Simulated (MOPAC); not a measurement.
# C2H6AlFOSi (SMILES C=C(F)[SiH2][O][AlH2]): AM1 (photon energies (0, 0.25, 0.5) eV)

What is the energy difference between two shapes of C2H6AlFOSi at AM1 (photon energies (0, 0.25, 0.5) eV)? 

The results are computed with MOPAC 23.2.5.

5 further runs of the same task are left out: 5 set aside as unsound or not needed.

## Step 1: The molecule

C2H6AlFOSi: 12 atoms, total charge 0, spin state singlet. SMILES: `C=C(F)[SiH2][O][AlH2]`. The shape comes from a force field and isn't a relaxed structure. This is one conformer, not always the lowest.

Bond lengths: C1–C2 1.388 Å, C2–F3 1.380 Å, C2–Si4 1.862 Å, Si4–O5 1.729 Å, O5–Al6 1.865 Å, C1–H7 1.060 Å, C1–H8 1.051 Å, Si4–H9 1.549 Å, Si4–H10 1.414 Å, Al6–H11 1.615 Å, Al6–H12 1.613 Å. Some angles: C1–C2–F3 120.5°, C1–C2–Si4 119.8°, F3–C2–Si4 119.6°, C2–Si4–O5 107.7°, Si4–O5–Al6 104.7°, C2–C1–H7 117.2°, C2–C1–H8 118.6°, C2–Si4–H9 106.9°, C2–Si4–H10 111.9°, O5–Si4–H9 107.6°.

## Step 2: The polarisability at AM1 (photon energies (0, 0.25, 0.5) eV)

Input file run.mop:

```
AM1 1SCF POLAR(E=(0.0,0.25,0.5)) AUX(PRECISION=9) THREADS=1
C2H6AlFOSi, AM1
C=C(F)[SiH2][O][AlH2]
C      0.244800 1    -2.589500 1    -0.766800 1
C     -0.094600 1    -1.279700 1    -1.076900 1
F     -0.517800 1    -0.947600 1    -2.348000 1
Si     0.113800 1     0.058600 1     0.200500 1
O     -0.393800 1     1.548800 1    -0.513800 1
Al    -0.232100 1     2.807700 1     0.852000 1
H      0.142500 1    -3.311500 1    -1.535900 1
H      0.551700 1    -2.810800 1     0.214000 1
H     -0.865900 1    -0.264100 1     1.356200 1
H      1.430400 1     0.095000 1     0.715200 1
H     -1.485000 1     3.100000 1     1.828200 1
H      1.182800 1     3.538000 1     1.109400 1
```

Command:

```sh
mopac run.mop
```

run.out:

```text
MOPAC v23.2.5
AM1 CALCULATION RESULTS
[...]
           Empirical Formula: C2 H6 O F Si Al  =    12 atoms
      MOLECULAR POINT GROUP   :   Cs
[...]
     SCF FIELD WAS ACHIEVED
[...]
          FINAL HEAT OF FORMATION =        -67.99316 KCAL/MOL =    -284.48337 KJ/MOL
          COSMO AREA              =        161.11 SQUARE ANGSTROMS
          COSMO VOLUME            =        157.77 CUBIC ANGSTROMS
          IONIZATION POTENTIAL    =          9.897685 EV
          HOMO LUMO ENERGIES (EV) =         -9.898 -1.344
          NO. OF FILLED LEVELS    =         17
          MOLECULAR WEIGHT        =        120.1342         POINT GROUP:  Cs
[...]
              NET ATOMIC CHARGES AND DIPOLE CONTRIBUTIONS
  ATOM NO.   TYPE          CHARGE      No. of ELECS.   s-Pop       p-Pop
    1          C          -0.237820        4.2378     1.25339     2.98443
    2          C          -0.275982        4.2760     1.30820     2.96778
    3          F          -0.105427        7.1054     1.92207     5.18335
    4         Si           1.180444        2.8196     0.80400     2.01556
    5          O          -0.633770        6.6338     1.87729     4.75648
    6         Al           0.439559        2.5604     1.10121     1.45923
    7          H           0.129971        0.8700     0.87003
    8          H           0.126183        0.8738     0.87382
    9          H          -0.236003        1.2360     1.23600
   10          H          -0.256915        1.2569     1.25691
   11          H          -0.063161        1.0632     1.06316
   12          H          -0.067081        1.0671     1.06708
 DIPOLE           X         Y         Z       TOTAL
 POINT-CHG.     1.171     1.010     3.831     4.132
 HYBRID        -0.163    -0.836    -1.362     1.606
 SUM            1.008     0.174     2.469     2.673
[...]
          CARTESIAN COORDINATES
    NO.       ATOM         X         Y         Z
     1         C       -2.8031   -0.9508    0.0172
     2         C       -1.7519   -0.0442    0.0233
     3         F       -1.9976    1.3137   -0.0035
     4        Si        0.0039   -0.6610   -0.0308
     5         O        1.0451    0.7189   -0.0144
     6        Al        2.7695    0.0104    0.0146
     7         H       -3.7856   -0.5534    0.0137
     8         H       -2.5816   -1.9780    0.0505
     9         H        0.2470   -1.4465    1.2820
    10         H        0.2246   -1.5260   -1.1276
    11         H        3.4945   -0.2823    1.4277
[...]
 * JOB ENDED NORMALLY *
[...]
```

Wall time 0.1 s (1 thread of Arm Neoverse N1, shared host).

## Step 3: The distorted shape

Input file mol.mop:

```
AM1 POLAR(E=(0.0,0.25,0.5)) 1SCF AUX(PRECISION=6) THREADS=1
C2H6AlFOSi

C 0.256082 1 -2.542512 1 -0.783794 1
C -0.036753 1 -1.327519 1 -1.120171 1
F -0.561093 1 -0.891621 1 -2.294519 1
Si 0.098918 1 0.033110 1 0.197442 1
O -0.332608 1 1.553205 1 -0.489244 1
Al -0.262077 1 2.732401 1 0.859803 1
H 0.138190 1 -3.249370 1 -1.561652 1
H 0.601608 1 -2.816996 1 0.214199 1
H -0.899416 1 -0.210617 1 1.325116 1
H 1.425875 1 0.043519 1 0.696285 1
H -1.531451 1 3.074654 1 1.868791 1
H 1.160748 1 3.481074 1 1.141491 1
```

Command:

```sh
mopac mol.mop
```

mol.out:

```text
MOPAC v23.2.5
AM1 CALCULATION RESULTS
[...]
           Empirical Formula: C2 H6 O F Si Al  =    12 atoms
      MOLECULAR POINT GROUP   :   Cs
[...]
     SCF FIELD WAS ACHIEVED
[...]
          FINAL HEAT OF FORMATION =        -68.76388 KCAL/MOL =    -287.70807 KJ/MOL
          COSMO AREA              =        159.28 SQUARE ANGSTROMS
          COSMO VOLUME            =        155.79 CUBIC ANGSTROMS
          IONIZATION POTENTIAL    =         10.328533 EV
          HOMO LUMO ENERGIES (EV) =        -10.329 -1.229
          NO. OF FILLED LEVELS    =         17
          MOLECULAR WEIGHT        =        120.1342         POINT GROUP:  Cs
[...]
              NET ATOMIC CHARGES AND DIPOLE CONTRIBUTIONS
  ATOM NO.   TYPE          CHARGE      No. of ELECS.   s-Pop       p-Pop
    1          C          -0.243484        4.2435     1.23312     3.01036
    2          C          -0.249050        4.2491     1.26753     2.98152
    3          F          -0.098762        7.0988     1.91615     5.18261
    4         Si           1.169397        2.8306     0.80993     2.02068
    5          O          -0.637068        6.6371     1.86427     4.77280
    6         Al           0.425817        2.5742     1.09598     1.47821
    7          H           0.122562        0.8774     0.87744
    8          H           0.139891        0.8601     0.86011
    9          H          -0.239081        1.2391     1.23908
   10          H          -0.256338        1.2563     1.25634
   11          H          -0.059235        1.0592     1.05923
   12          H          -0.074648        1.0746     1.07465
 DIPOLE           X         Y         Z       TOTAL
 POINT-CHG.     0.830     0.266     3.614     3.718
 HYBRID        -0.175    -0.771    -1.387     1.597
 SUM            0.655    -0.505     2.227     2.376
[...]
          CARTESIAN COORDINATES
    NO.       ATOM         X         Y         Z
     1         C       -2.7557   -0.9214    0.0172
     2         C       -1.8063   -0.0431   -0.0286
     3         F       -1.9181    1.3087    0.0360
     4        Si       -0.0082   -0.6535   -0.0127
     5         O        1.0641    0.6929   -0.0877
     6        Al        2.7157    0.0048    0.0316
     7         H       -3.7296   -0.5089    0.0258
     8         H       -2.5713   -1.9967    0.0387
     9         H        0.3065   -1.3613    1.3017
    10         H        0.1773   -1.5304   -1.1111
    11         H        3.5120   -0.2713    1.4585
[...]
 * JOB ENDED NORMALLY *
[...]
```

It took 0.1 s on 1 thread of Arm Neoverse N1, shared host.

## Step 4: Outcome

Level: AM1 (photon energies (0, 0.25, 0.5) eV).

| quantity | value |
| --- | --- |
| first shape: dipole moment | 2.67 D |
| first shape: HOMO energy | -9.90 eV |
| first shape: LUMO energy | -1.34 eV |
| first shape: HOMO–LUMO gap | 8.55 eV |
| first shape: heat of formation | -68.0 kcal/mol |
| first shape: mean static polarisability | 47.3 bohr³ |
| distorted shape: dipole moment | 2.38 D |
| distorted shape: HOMO energy | -10.33 eV |
| distorted shape: LUMO energy | -1.23 eV |
| distorted shape: HOMO–LUMO gap | 9.10 eV |
| distorted shape: heat of formation | -68.8 kcal/mol |
| distorted shape: mean static polarisability | 46.8 bohr³ |
| energy change with the atoms displaced | -0.033 eV |

In words: With the atoms displaced the energy falls by 0.03 eV (0.8 kcal/mol). The first shape isn't relaxed at this level, so the change isn't measured from a minimum.
